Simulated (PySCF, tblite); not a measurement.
# BeHO+: diradical character

Wanted: diradical character for BeHO+ (`[BeH][O+]`).

Programs: tblite 0.8.0 and PySCF 2.14.0, with routines of our own; each step states its level. All values are computed. Atoms count from 0.

### Step 1. The starting structure

3 atoms, charge 1, high-spin multiplicity 3; geometry from: distance geometry.

### Step 2. Geometry optimisation with GFN2-xTB, multiplicity 3

The job: settings as JSON, then the geometry in Å.

```
{"job": {"kind": "relax", "method": "GFN2-xTB"}, "charge": 1, "multiplicity": 3}
O      1.431000     0.468300     0.000000
Be    -0.109900    -0.427100     0.000000
H     -1.321100     0.269200     0.000000
```

Started as:

```
$ OMP_NUM_THREADS=1 python exch_run.py task.json out
```

One launch serves the whole session: the jobs run in the order shown.

Log:

```text
step      E/eV     max force
  0    -122.89943    3.284
  1    -123.20155    3.204
  2    -123.89944    2.409
  3    -123.81671    2.423
  4    -123.95853    0.864
  5    -123.97227    0.766
  6    -123.98034    0.502
  7    -123.99482    0.424
  8    -124.00480    0.525
  9    -124.00942    0.362
 10    -124.01418    0.281
 11    -124.01811    0.403
 12    -124.03272    0.396
 13    -124.03652    0.145
 14    -124.03876    0.227
 15    -124.03935    0.162
 16    -124.03998    0.004
```

Relaxation path: (the energy doesn't fall at every step)

| step | energy from step 0 (eV) | largest force (eV/Å) |
| --- | --- | --- |
| 0 | 0.0000 | 3.2836 |
| 1 | -0.3021 | 3.2043 |
| 2 | -1.0000 | 2.4091 |
| 3 | -0.9173 | 2.4230 |
| 4 | -1.0591 | 0.8641 |
| 5 | -1.0728 | 0.7662 |
| 6 | -1.0809 | 0.5021 |
| 7 | -1.0954 | 0.4241 |
| 8 | -1.1054 | 0.5250 |
| 9 | -1.1100 | 0.3624 |
| 10 | -1.1148 | 0.2809 |
| 11 | -1.1187 | 0.4029 |
| 12 | -1.1333 | 0.3964 |
| 13 | -1.1371 | 0.1454 |
| 14 | -1.1393 | 0.2273 |
| 15 | -1.1399 | 0.1624 |
| 16 | -1.1406 | 0.0036 |

Distances of close pairs at the start and the end, largest changes first:

| bond | before (Å) | after (Å) | change (Å) |
| --- | --- | --- | --- |
| O0–Be1 | 1.782 | 1.355 | -0.428 |
| Be1–H2 | 1.397 | 1.402 | +0.005 |

The next job starts from the end point, and lists it.

### Step 3. Optimising the geometry at PBE0-D3(BJ)/def2-SVP, multiplicity 3

The job: settings as JSON, then the geometry in Å.

```
{"job": {"kind": "geom", "xc": "PBE0", "basis": "def2-SVP", "d3": "d3bj", "grid": 1, "mult": 3}, "charge": 1, "multiplicity": 3}
O      1.344348     0.248891    -0.011024
Be     0.031159    -0.083624    -0.013951
H     -1.352545     0.140058    -0.000132
```

Log:

```text
step   0  E = -89.86206752  max force = 0.110143
step   1  E = -89.88023199  max force = 0.039121
step   2  E = -89.88467257  max force = 0.021949
step   3  E = -89.88740532  max force = 0.005578
step   4  E = -89.88779849  max force = 0.002785
step   5  E = -89.88784279  max force = 0.002891
step   6  E = -89.88826357  max force = 0.000338
step   7  E = -89.88826123  max force = 0.000160
step   8  E = -89.88826245  max force = 0.000061
optimisation converged
```

Run time: 2.7 s. Hardware: 1 thread of Arm Neoverse V2, shared host.

Relaxation path:

| step | energy from step 0 (eV) | largest force component (eV/Å) |
| --- | --- | --- |
| 0 | 0.0000 | 5.6638 |
| 1 | -0.4943 | 2.0117 |
| 2 | -0.6151 | 1.1287 |
| 3 | -0.6895 | 0.2868 |
| 4 | -0.7002 | 0.1432 |
| 5 | -0.7014 | 0.1487 |
| 6 | -0.7128 | 0.0174 |
| 7 | -0.7128 | 0.0082 |
| 8 | -0.7128 | 0.0031 |

Distances of close pairs at the start and the end, largest changes first:

| bond | before (Å) | after (Å) | change (Å) |
| --- | --- | --- | --- |
| O0–Be1 | 1.355 | 1.586 | +0.231 |
| Be1–H2 | 1.402 | 1.404 | +0.003 |

The end geometry stands in the next job.

| at the end point | value |
| --- | --- |
| point group (found at 0.08 Å tolerance) | Cs |
| ⟨S²⟩ | 2.013 |

### Step 4. Relaxing the molecule at PBE0-D3(BJ)/def2-SVP, multiplicity 1 (broken symmetry allowed)

The job: settings as JSON, then the geometry in Å.

```
{"job": {"kind": "geom", "xc": "PBE0", "basis": "def2-SVP", "d3": "d3bj", "grid": 1, "mult": 1, "from_first": true, "bs": true}, "charge": 1, "multiplicity": 1}
O      1.296401     0.427392    -0.010294
Be    -0.038427    -0.428283    -0.022850
H     -1.235012     0.306216     0.008037
```

Log:

```text
step   0  E = -89.87234068  max force = 0.021300
step   1  E = -89.87365737  max force = 0.012875
step   2  E = -89.87436172  max force = 0.004246
step   3  E = -89.87442584  max force = 0.001121
step   4  E = -89.87443680  max force = 0.000299
optimisation converged
```

Wall time 1.5 s (1 thread of Arm Neoverse V2, shared host).

Relaxation path:

| step | energy from step 0 (eV) | largest force component (eV/Å) |
| --- | --- | --- |
| 0 | 0.0000 | 1.0953 |
| 1 | -0.0358 | 0.6621 |
| 2 | -0.0550 | 0.2183 |
| 3 | -0.0567 | 0.0576 |
| 4 | -0.0570 | 0.0154 |

Distances of close pairs at the start and the end, largest changes first:

| bond | before (Å) | after (Å) | change (Å) |
| --- | --- | --- | --- |
| Be1–H2 | 1.404 | 1.508 | +0.103 |
| O0–Be1 | 1.586 | 1.511 | -0.075 |

The end geometry:

| atom | x (Å) | y (Å) | z (Å) |
| --- | --- | --- | --- |
| O0 | 1.25588 | 0.42765 | -0.00977 |
| Be1 | 0.02782 | -0.45235 | -0.02425 |
| H2 | -1.26075 | 0.33002 | 0.00892 |

| at the end point | value |
| --- | --- |
| point group (found at 0.08 Å tolerance) | Cs |
| ⟨S²⟩ | 1.008 |

### Step 5. Diradical character: CASSCF and SC-NEVPT2/def2-TZVP (2,2), geometry of multiplicity 3

The job: settings as JSON, then the geometry in Å.

```
{"job": {"kind": "cas", "basis": "def2-TZVP", "active": "magnetic"}, "charge": 1, "high_spin_multiplicity": 3}
O      1.296401     0.427392    -0.010294
Be    -0.038427    -0.428283    -0.022850
H     -1.235012     0.306216     0.008037
```

With the program's defaults for keys left out, this is: CASSCF and SC-NEVPT2/def2-TZVP spin states, gas phase.

Log:

```text
start orbitals: natural orbitals of the high-spin HF determinant (not converged)
active space: 2 electrons in 2 orbitals, 5 closed; orbitals optimised for multiplicities 3 1
macro   0  E = -89.6461087050  dE =  0.000e+00  |g| = 1.065e-01
macro   1  E = -89.6475238650  dE = -1.415e-03  |g| = 7.168e-02
macro   2  E = -89.6481020651  dE = -5.782e-04  |g| = 2.750e-02
macro   3  E = -89.6484231081  dE = -3.210e-04  |g| = 2.050e-02
macro   4  E = -89.6485036583  dE = -8.055e-05  |g| = 1.113e-02
macro   5  E = -89.6485279098  dE = -2.425e-05  |g| = 3.554e-03
macro   6  E = -89.6485335718  dE = -5.662e-06  |g| = 2.525e-03
macro   7  E = -89.6485360092  dE = -2.437e-06  |g| = 1.538e-03
macro   8  E = -89.6485366196  dE = -6.104e-07  |g| = 6.709e-04
macro   9  E = -89.6485367530  dE = -1.334e-07  |g| = 2.960e-04
macro  10  E = -89.6485367746  dE = -2.164e-08  |g| = 1.230e-04
CASSCF converged, mean energy = -89.6485367746
2S+1 = 3  root 0  E(CAS) = -89.65082802  E(NEVPT2) = -89.89584958  occupations 1.000 1.000
2S+1 = 1  root 0  E(CAS) = -89.64624553  E(NEVPT2) = -89.89056478  occupations 1.000 1.000
2S+1 = 1  root 1  E(CAS) = -89.38241413  E(NEVPT2) = -89.81490716  occupations 2.000 0.000
2S+1 = 1  root 2  E(CAS) = -89.00884668  E(NEVPT2) = -90.08667332  occupations 2.000 0.000
D(spin-spin) = 0.2044 cm-1, E/D = 0.327
D(spin-orbit) = 0.0164 cm-1, D(total) = 0.2197 cm-1, E/D = 0.302
```

Run time: 1 s. Hardware: 1 thread of Arm Neoverse V2, shared host.


Mulliken spin populations of the high-spin state:

| atom | value (e) |
| --- | --- |
| O0 | 1.00 |
| Be1 | 0.38 |
| H2 | 0.62 |

Orbitals, density, ELF and potential are computed afterwards from the orbital file.

The spin density lies nearest to O0 51 %; H2 40 %; Be1 9 %.

### Step 6. Diradical character: CASSCF and SC-NEVPT2/def2-TZVP (4,4), geometry of multiplicity 3

The job: settings as JSON, then the geometry in Å.

```
{"job": {"kind": "cas", "basis": "def2-TZVP", "active": "natural", "max": 8, "thr": 0.006, "orbitals": "average"}, "charge": 1, "high_spin_multiplicity": 3}
O      1.296401     0.427392    -0.010294
Be    -0.038427    -0.428283    -0.022850
H     -1.235012     0.306216     0.008037
```

Level: CASSCF and SC-NEVPT2/def2-TZVP spin states, gas phase.

Log:

```text
start orbitals: natural orbitals of the high-spin HF determinant (not converged)
active space: 4 electrons in 4 orbitals, 4 closed; orbitals optimised for multiplicities 3 1
macro   0  E = -89.6618508115  dE =  0.000e+00  |g| = 1.155e-01
macro   1  E = -89.6683652492  dE = -6.514e-03  |g| = 5.301e-02
macro   2  E = -89.6695415771  dE = -1.176e-03  |g| = 3.542e-02
macro   3  E = -89.6698778471  dE = -3.363e-04  |g| = 1.415e-02
macro   4  E = -89.6700131143  dE = -1.353e-04  |g| = 1.156e-02
macro   5  E = -89.6701812364  dE = -1.681e-04  |g| = 1.973e-02
macro   6  E = -89.6703931560  dE = -2.119e-04  |g| = 2.933e-02
macro   7  E = -89.6706201534  dE = -2.270e-04  |g| = 4.489e-02
macro   8  E = -89.6708787234  dE = -2.586e-04  |g| = 4.740e-02
macro   9  E = -89.6713634200  dE = -4.847e-04  |g| = 5.413e-02
macro  10  E = -89.6716288875  dE = -2.655e-04  |g| = 6.036e-02
macro  11  E = -89.6718710000  dE = -2.421e-04  |g| = 7.458e-02
macro  12  E = -89.6720763400  dE = -2.053e-04  |g| = 1.137e-01
macro  13  E = -89.6707605655  step rejected
macro  14  E = -89.6722740898  dE = -1.977e-04  |g| = 5.529e-02
macro  15  E = -89.6724754134  dE = -2.013e-04  |g| = 3.037e-02
macro  16  E = -89.6725755204  dE = -1.001e-04  |g| = 8.587e-03
macro  17  E = -89.6726049258  dE = -2.941e-05  |g| = 6.783e-03
macro  18  E = -89.6726232114  dE = -1.829e-05  |g| = 6.037e-03
macro  19  E = -89.6726361082  dE = -1.290e-05  |g| = 3.459e-03
macro  20  E = -89.6726435831  dE = -7.475e-06  |g| = 2.073e-03
macro  21  E = -89.6726480603  dE = -4.477e-06  |g| = 2.002e-03
macro  22  E = -89.6726499632  dE = -1.903e-06  |g| = 1.450e-03
macro  23  E = -89.6726507219  dE = -7.587e-07  |g| = 8.744e-04
macro  24  E = -89.6726511082  dE = -3.863e-07  |g| = 6.207e-04
macro  25  E = -89.6726513752  dE = -2.670e-07  |g| = 5.191e-04
macro  26  E = -89.6726515478  dE = -1.725e-07  |g| = 3.954e-04
macro  27  E = -89.6726516352  dE = -8.746e-08  |g| = 2.563e-04
CASSCF converged, mean energy = -89.6726516352
2S+1 = 3  root 0  E(CAS) = -89.69690668  E(NEVPT2) = -89.91188611  occupations 1.971 1.000 1.000 0.029
2S+1 = 3  root 1  E(CAS) = -89.59274619  E(NEVPT2) = -89.84581618  occupations 1.927 1.027 1.000 0.046
2S+1 = 1  root 0  E(CAS) = -89.64839659  E(NEVPT2) = -89.88143619  occupations 1.959 1.004 1.000 0.037
2S+1 = 1  root 1  E(CAS) = -89.62543161  E(NEVPT2) = -89.87020782  occupations 1.889 1.685 0.406 0.020
2S+1 = 1  root 2  E(CAS) = -89.56098096  E(NEVPT2) = -89.79937176  occupations 1.917 1.031 1.000 0.052
D(spin-spin) = 2.4399 cm-1, E/D = 0.023
D(spin-orbit) = 0.2530 cm-1, D(total) = 2.6927 cm-1, E/D = 0.021
```

Run time: 0.4 s. Hardware: 1 thread of Arm Neoverse V2, shared host.

Key values:

| quantity | value |
| --- | --- |
| J (CASSCF) | 5323 cm⁻¹ |
| J (NEVPT2) | 3341 cm⁻¹ |
| low less high spin (NEVPT2) | 19.1 kcal/mol |
| diradical index y0 | 1.00 |
| zero-field D | 2.693 cm⁻¹ |

### Step 7. Diradical character: HF/def2-TZVP, geometry of multiplicity 3

The job: settings as JSON, then the geometry in Å.

```
{"job": {"kind": "bs", "xc": "HF", "basis": "def2-TZVP", "rks": true, "grid": 1}, "charge": 1, "high_spin_multiplicity": 3}
O      1.296401     0.427392    -0.010294
Be    -0.038427    -0.428283    -0.022850
H     -1.235012     0.306216     0.008037
```

With the program's defaults for keys left out, this is: HF/def2-TZVP high-spin, broken-symmetry and restricted single points, gas phase.

Log:

```text
high-spin state, multiplicity 3
final grid: 27608 points
cycle   1  E = -89.5868605817  dE =  1.038e-01  |g| = 2.600e-01  |ddm| = 9.619e-01
cycle   2  E = -89.6561261688  dE = -6.927e-02  |g| = 8.907e-02  |ddm| = 3.154e-01
cycle   3  E = -89.6668457696  dE = -1.072e-02  |g| = 4.333e-02  |ddm| = 9.967e-02
cycle   4  E = -89.6717964602  dE = -4.951e-03  |g| = 3.678e-02  |ddm| = 6.866e-02
cycle   5  E = -89.6742339923  dE = -2.438e-03  |g| = 3.275e-02  |ddm| = 3.429e-02
cycle   6  E = -89.6792240110  dE = -4.990e-03  |g| = 3.490e-02  |ddm| = 6.838e-02
cycle   7  E = -89.6725113518  dE =  6.713e-03  |g| = 3.271e-02  |ddm| = 9.541e-02
cycle   8  E = -89.6478862435  dE =  2.463e-02  |g| = 1.140e-01  |ddm| = 3.471e-01
cycle   9  E = -89.6545795952  dE = -6.693e-03  |g| = 8.659e-02  |ddm| = 8.021e-02
cycle  10  E = -89.6560018712  dE = -1.422e-03  |g| = 7.886e-02  |ddm| = 1.986e-02
[... 15 cycles left out ...]
cycle  26  E = -89.6633556770  dE = -1.771e-03  |g| = 3.161e-02  |ddm| = 5.098e-02
cycle  27  E = -89.6643964492  dE = -1.041e-03  |g| = 2.641e-02  |ddm| = 4.140e-02
cycle  28  E = -89.6634996315  dE =  8.968e-04  |g| = 2.788e-02  |ddm| = 2.824e-02
cycle  29  E = -89.6657106496  dE = -2.211e-03  |g| = 3.154e-02  |ddm| = 7.062e-02
cycle  30  E = -89.6599954195  dE =  5.715e-03  |g| = 3.589e-02  |ddm| = 1.589e-01
cycle  31  E = -89.6586250292  dE =  1.370e-03  |g| = 3.598e-02  |ddm| = 4.639e-02
cycle  32  E = -89.6606705799  dE = -2.046e-03  |g| = 3.665e-02  |ddm| = 6.603e-02
cycle  33  E = -89.6592016230  dE =  1.469e-03  |g| = 3.612e-02  |ddm| = 4.149e-02
cycle  34  E = -89.6695385916  dE = -1.034e-02  |g| = 3.514e-02  |ddm| = 2.415e-01
cycle  35  E = -89.6645529697  dE =  4.986e-03  |g| = 3.914e-02  |ddm| = 1.042e-01
SCF not converged, last energy = -89.6645529697
restart with level shift 0.3
final grid: 27608 points
cycle   1  E = -89.6657955864  dE = -1.243e-03  |g| = 2.152e-02  |ddm| = 3.496e-02
cycle   2  E = -89.6667058594  dE = -9.103e-04  |g| = 2.030e-02  |ddm| = 1.968e-02
cycle   3  E = -89.6674200842  dE = -7.142e-04  |g| = 2.071e-02  |ddm| = 1.442e-02
cycle   4  E = -89.6659852909  dE =  1.435e-03  |g| = 2.590e-02  |ddm| = 3.155e-02
cycle   5  E = -89.6661427941  dE = -1.575e-04  |g| = 2.274e-02  |ddm| = 5.693e-03
cycle   6  E = -89.6660722980  dE =  7.050e-05  |g| = 2.225e-02  |ddm| = 1.744e-03
cycle   7  E = -89.6648708031  dE =  1.201e-03  |g| = 2.506e-02  |ddm| = 2.740e-02
cycle   8  E = -89.6637067257  dE =  1.164e-03  |g| = 2.537e-02  |ddm| = 2.878e-02
cycle   9  E = -89.6593290491  dE =  4.378e-03  |g| = 4.600e-02  |ddm| = 1.115e-01
cycle  10  E = -89.6604598287  dE = -1.131e-03  |g| = 2.677e-02  |ddm| = 3.192e-02
...
cycle  60  E = -89.6586182295  dE =  3.017e-03  |g| = 4.165e-02  |ddm| = 8.030e-02
cycle  61  E = -89.6629028367  dE = -4.285e-03  |g| = 1.609e-02  |ddm| = 1.201e-01
cycle  62  E = -89.6650769923  dE = -2.174e-03  |g| = 1.701e-02  |ddm| = 5.699e-02
cycle  63  E = -89.6620233146  dE =  3.054e-03  |g| = 3.385e-02  |ddm| = 8.574e-02
cycle  64  E = -89.6626463923  dE = -6.231e-04  |g| = 2.491e-02  |ddm| = 2.035e-02
cycle  65  E = -89.6636212066  dE = -9.748e-04  |g| = 2.308e-02  |ddm| = 2.757e-02
cycle  66  E = -89.6646582959  dE = -1.037e-03  |g| = 2.351e-02  |ddm| = 2.695e-02
cycle  67  E = -89.6613326054  dE =  3.326e-03  |g| = 4.246e-02  |ddm| = 8.421e-02
cycle  68  E = -89.6621622700  dE = -8.297e-04  |g| = 2.979e-02  |ddm| = 2.377e-02
cycle  69  E = -89.6580140644  dE =  4.148e-03  |g| = 5.203e-02  |ddm| = 1.020e-01
cycle  70  E = -89.6589660581  dE = -9.520e-04  |g| = 3.820e-02  |ddm| = 2.445e-02
SCF not converged, last energy = -89.6589660581

broken-symmetry state, M_S = 0, start: spins of the second site flipped
final grid: 12736 points
cycle   1  E = -89.6530992378  dE = -7.111e-03  |g| = 4.062e-02  |ddm| = 7.785e-02
cycle   2  E = -89.6538777125  dE = -7.785e-04  |g| = 1.921e-02  |ddm| = 3.031e-02
cycle   3  E = -89.6540715397  dE = -1.938e-04  |g| = 8.024e-03  |ddm| = 1.363e-02
cycle   4  E = -89.6541572947  dE = -8.575e-05  |g| = 3.438e-03  |ddm| = 9.882e-03
cycle   5  E = -89.6541990590  dE = -4.176e-05  |g| = 1.351e-03  |ddm| = 1.032e-02
cycle   6  E = -89.6542069127  dE = -7.854e-06  |g| = 5.601e-04  |ddm| = 5.193e-03
cycle   7  E = -89.6542082083  dE = -1.296e-06  |g| = 2.853e-04  |ddm| = 1.956e-03
cycle   8  E = -89.6542086100  dE = -4.016e-07  |g| = 2.194e-04  |ddm| = 8.022e-04
cycle   9  E = -89.6542089137  dE = -3.037e-07  |g| = 1.652e-04  |ddm| = 7.539e-04
cycle  10  E = -89.6542092875  dE = -3.738e-07  |g| = 6.318e-05  |ddm| = 1.639e-03
cycle  11  E = -89.6542093342  dE = -4.675e-08  |g| = 2.081e-05  |ddm| = 6.860e-04
cycle  12  E = -89.6542093367  dE = -2.480e-09  |g| = 9.386e-06  |ddm| = 1.436e-04
converged SCF energy = -89.6542093367

<S^2> high spin = 2.0243, broken symmetry = 1.0147
E(HS) - E(BS) = -1043.98 cm-1
J_noodleman = 1043.98 cm-1
J_unprojected = 521.99 cm-1
J_yamaguchi = 1034.03 cm-1

restricted closed-shell singlet
final grid: 12736 points
cycle   1  E = -88.4726029293  dE =  9.054e-01  |g| = 1.721e+00  |ddm| = 1.428e+00
cycle   2  E = -82.9205960705  dE =  5.552e+00  |g| = 3.198e+00  |ddm| = 3.388e+00
cycle   3  E = -89.0420996864  dE = -6.122e+00  |g| = 9.189e-01  |ddm| = 3.262e+00
cycle   4  E = -89.4939284514  dE = -4.518e-01  |g| = 3.449e-01  |ddm| = 7.769e-01
cycle   5  E = -89.5263081901  dE = -3.238e-02  |g| = 4.334e-01  |ddm| = 3.132e-01
cycle   6  E = -89.5558751319  dE = -2.957e-02  |g| = 3.310e-01  |ddm| = 1.666e-01
cycle   7  E = -89.5903800232  dE = -3.450e-02  |g| = 3.906e-02  |ddm| = 3.083e-01
cycle   8  E = -89.5912867335  dE = -9.067e-04  |g| = 1.549e-02  |ddm| = 3.906e-02
cycle   9  E = -89.5916816475  dE = -3.949e-04  |g| = 1.155e-02  |ddm| = 2.661e-02
cycle  10  E = -89.5920927058  dE = -4.111e-04  |g| = 1.038e-02  |ddm| = 3.395e-02
cycle  11  E = -89.5926298482  dE = -5.371e-04  |g| = 2.999e-03  |ddm| = 7.930e-02
cycle  12  E = -89.5926653400  dE = -3.549e-05  |g| = 1.250e-03  |ddm| = 2.001e-02
cycle  13  E = -89.5926680583  dE = -2.718e-06  |g| = 1.871e-04  |ddm| = 6.254e-03
cycle  14  E = -89.5926680834  dE = -2.507e-08  |g| = 3.799e-05  |ddm| = 3.106e-04
cycle  15  E = -89.5926680843  dE = -9.370e-10  |g| = 8.165e-06  |ddm| = 7.023e-05
converged SCF energy = -89.5926680843
```

Wall time 0.2 s (1 thread of Arm Neoverse V2, shared host).

Diagnosis: the SCF of the high-spin state did not converge, so J is no result here.

### Step 8. Diradical character: wB97X/def2-TZVP, geometry of multiplicity 3

The job: settings as JSON, then the geometry in Å.

```
{"job": {"kind": "bs", "xc": "wB97X", "basis": "def2-TZVP", "rks": true, "grid": 1}, "charge": 1, "high_spin_multiplicity": 3}
O      1.296401     0.427392    -0.010294
Be    -0.038427    -0.428283    -0.022850
H     -1.235012     0.306216     0.008037
```

Method: wB97X/def2-TZVP high-spin, broken-symmetry and restricted single points, gas phase.

Log:

```text
high-spin state, multiplicity 3
final grid: 12736 points
cycle   1  E = -90.0108652161  dE =  2.498e-01  |g| = 2.363e-01  |ddm| = 9.726e-01
cycle   2  E = -90.0576280602  dE = -4.676e-02  |g| = 1.929e-01  |ddm| = 3.625e-01
cycle   3  E = -90.0737019115  dE = -1.607e-02  |g| = 6.941e-02  |ddm| = 1.289e-01
cycle   4  E = -90.0779945305  dE = -4.293e-03  |g| = 2.400e-02  |ddm| = 5.991e-02
cycle   5  E = -90.0800754004  dE = -2.081e-03  |g| = 1.798e-02  |ddm| = 4.620e-02
cycle   6  E = -90.0822425475  dE = -2.167e-03  |g| = 1.465e-02  |ddm| = 6.322e-02
cycle   7  E = -90.0838620765  dE = -1.620e-03  |g| = 8.188e-03  |ddm| = 7.436e-02
cycle   8  E = -90.0843368881  dE = -4.748e-04  |g| = 2.434e-03  |ddm| = 4.677e-02
cycle   9  E = -90.0843982854  dE = -6.140e-05  |g| = 1.180e-03  |ddm| = 2.226e-02
cycle  10  E = -90.0844009295  dE = -2.644e-06  |g| = 5.202e-04  |ddm| = 2.436e-03
cycle  11  E = -90.0844015307  dE = -6.012e-07  |g| = 3.012e-04  |ddm| = 1.014e-03
cycle  12  E = -90.0844018524  dE = -3.217e-07  |g| = 1.371e-04  |ddm| = 1.001e-03
cycle  13  E = -90.0844019041  dE = -5.168e-08  |g| = 3.645e-05  |ddm| = 4.428e-04
cycle  14  E = -90.0844019088  dE = -4.750e-09  |g| = 1.335e-05  |ddm| = 1.613e-04
converged SCF energy = -90.0844019088

broken-symmetry state, M_S = 0, start: spins of the second site flipped
final grid: 12736 points
cycle   1  E = -90.0644412994  dE = -5.830e-03  |g| = 2.862e-02  |ddm| = 5.830e-02
cycle   2  E = -90.0653395076  dE = -8.982e-04  |g| = 1.541e-02  |ddm| = 3.169e-02
cycle   3  E = -90.0657057015  dE = -3.662e-04  |g| = 1.641e-02  |ddm| = 1.926e-02
cycle   4  E = -90.0660299570  dE = -3.243e-04  |g| = 8.569e-03  |ddm| = 1.797e-02
cycle   5  E = -90.0663713283  dE = -3.414e-04  |g| = 2.756e-03  |ddm| = 3.634e-02
cycle   6  E = -90.0664212733  dE = -4.995e-05  |g| = 1.303e-03  |ddm| = 1.395e-02
cycle   7  E = -90.0664304906  dE = -9.217e-06  |g| = 5.998e-04  |ddm| = 6.433e-03
cycle   8  E = -90.0664333923  dE = -2.902e-06  |g| = 2.732e-04  |ddm| = 3.009e-03
cycle   9  E = -90.0664340917  dE = -6.994e-07  |g| = 5.883e-05  |ddm| = 2.019e-03
cycle  10  E = -90.0664341122  dE = -2.049e-08  |g| = 2.301e-05  |ddm| = 3.792e-04
cycle  11  E = -90.0664341140  dE = -1.721e-09  |g| = 1.804e-05  |ddm| = 4.770e-05
converged SCF energy = -90.0664341140

<S^2> high spin = 2.0158, broken symmetry = 1.0101
E(HS) - E(BS) = -3943.48 cm-1
J_noodleman = 3943.48 cm-1
J_unprojected = 1971.74 cm-1
J_yamaguchi = 3921.19 cm-1

restricted closed-shell singlet
final grid: 12736 points
cycle   1  E = -89.9483914337  dE =  3.424e-02  |g| = 5.700e-01  |ddm| = 4.779e-01
cycle   2  E = -89.5574976018  dE =  3.909e-01  |g| = 1.448e+00  |ddm| = 8.942e-01
cycle   3  E = -90.0206344232  dE = -4.631e-01  |g| = 4.753e-02  |ddm| = 6.576e-01
cycle   4  E = -90.0213291742  dE = -6.948e-04  |g| = 1.328e-02  |ddm| = 4.504e-02
cycle   5  E = -90.0214326763  dE = -1.035e-04  |g| = 5.110e-03  |ddm| = 1.412e-02
cycle   6  E = -90.0214660944  dE = -3.342e-05  |g| = 2.716e-03  |ddm| = 9.595e-03
cycle   7  E = -90.0214885141  dE = -2.242e-05  |g| = 1.393e-03  |ddm| = 1.034e-02
cycle   8  E = -90.0214980208  dE = -9.507e-06  |g| = 7.775e-04  |ddm| = 8.346e-03
cycle   9  E = -90.0215000938  dE = -2.073e-06  |g| = 2.031e-04  |ddm| = 4.879e-03
cycle  10  E = -90.0215001926  dE = -9.878e-08  |g| = 3.864e-05  |ddm| = 9.761e-04
cycle  11  E = -90.0215001954  dE = -2.820e-09  |g| = 9.122e-06  |ddm| = 1.344e-04
converged SCF energy = -90.0215001954
```

Run time: 1.3 s. Hardware: 1 thread of Arm Neoverse V2, shared host.

Key values:

| quantity | value |
| --- | --- |
| J (Yamaguchi) | 3921 cm⁻¹ |
| low less high spin, projected | 22.6 kcal/mol |
| closed shell less high spin (no spin gap: the broken-symmetry state lies far lower) | 39.5 kcal/mol |

(Part 1 of 4 ends here.)
